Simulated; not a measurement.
# CH5AlF2Si, SMILES [F][AlH][CH](F)[SiH3]: vertical energies of changing the electron count

With the DFT code, driven from Python.

Run as a notebook:

```python
from dataclasses import dataclass

import dft
```

```python
@dataclass
class RunConfig:
    basis_set: str = "def2-SVPD"
    functional: str = "hf"
```

```python
settings = RunConfig()
```

```python
def energy(molecule, charge=0, unpaired=0):
    calc = molecule.calculation().basis(gaussian=settings.basis_set).functional(settings.functional)
    if charge:
        calc = calc.charge(charge)
    if unpaired:
        calc = calc.spin("collinear", total=unpaired)
    report = calc.run(threads=1).report
    if report["published_state_doubts"]:
        print("  doubts:", report["published_state_doubts"])
    return report["free_energy_ev"]
```

```python
GEOMETRY = """
F    -2.36580    1.14110    0.95690
Al   -0.66110    0.99920    1.29360
C     0.32030   -0.53100    0.51280
F     1.74840   -0.44760    0.91970
Si    0.26050   -0.48010   -1.35460
H     0.09420    2.09160    2.20490
H    -0.06210   -1.48130    0.89230
H    -1.10860   -0.53650   -1.76820
H     0.85170    0.80140   -1.77910
H     1.00570   -1.60790   -1.87530
"""
```

```python
system = dft.Crystal.molecule()
for line in GEOMETRY.strip().splitlines():
    symbol, *xyz = line.split()
    system = system.atom(symbol, [float(v) for v in xyz])

# delta-SCF style differences, no relaxation
parent = energy(system, 0, 0)
cation = energy(system, 1, 1)
print(f"E(N)   = {parent:.5f} eV")
print(f"E(N-1) = {cation:.5f} eV  (1 unpaired)")
print(f"vertical ionisation energy {cation - parent:.3f} eV")
anion = energy(system, -1, 1)
print(f"E(N+1) = {anion:.5f} eV  (1 unpaired)")
print(f"vertical electron affinity {parent - anion:.3f} eV" + ("" if anion < parent else " (unbound in this basis)"))
print(f"fundamental gap IP - EA = {cation + anion - 2 * parent:.3f} eV")
```

    E(N)   = -20958.37019 eV
    E(N-1) = -20948.40742 eV  (1 unpaired)
    vertical ionisation energy 9.963 eV
    E(N+1) = -20957.58315 eV  (1 unpaired)
    vertical electron affinity -0.787 eV (unbound in this basis)
    fundamental gap IP - EA = 10.750 eV

At this unrelaxed geometry removing an electron costs 9.96 eV and an added one is unbound in this basis (by 0.79 eV).

The settings weren't tested for convergence. The geometry is a force-field or estimated start, not a minimum of this method, and the basis set is short of its limit. All parts are taken at fixed geometry, without zero-point energy. At an unrelaxed start these energies can be a whole eV from those at the minimum, and a small affinity can change sign. Hartree-Fock leaves correlation out, so bond, atomisation and ionisation energies come out well too low. A negative electron affinity means that the anion is unbound here; its size hangs on the basis and tends to about zero as the basis grows, and so does its part in any gap built on it. Timing: 57 s on 1 thread of Arm Neoverse V1, with other jobs on the host, peak memory 0.71 GiB.
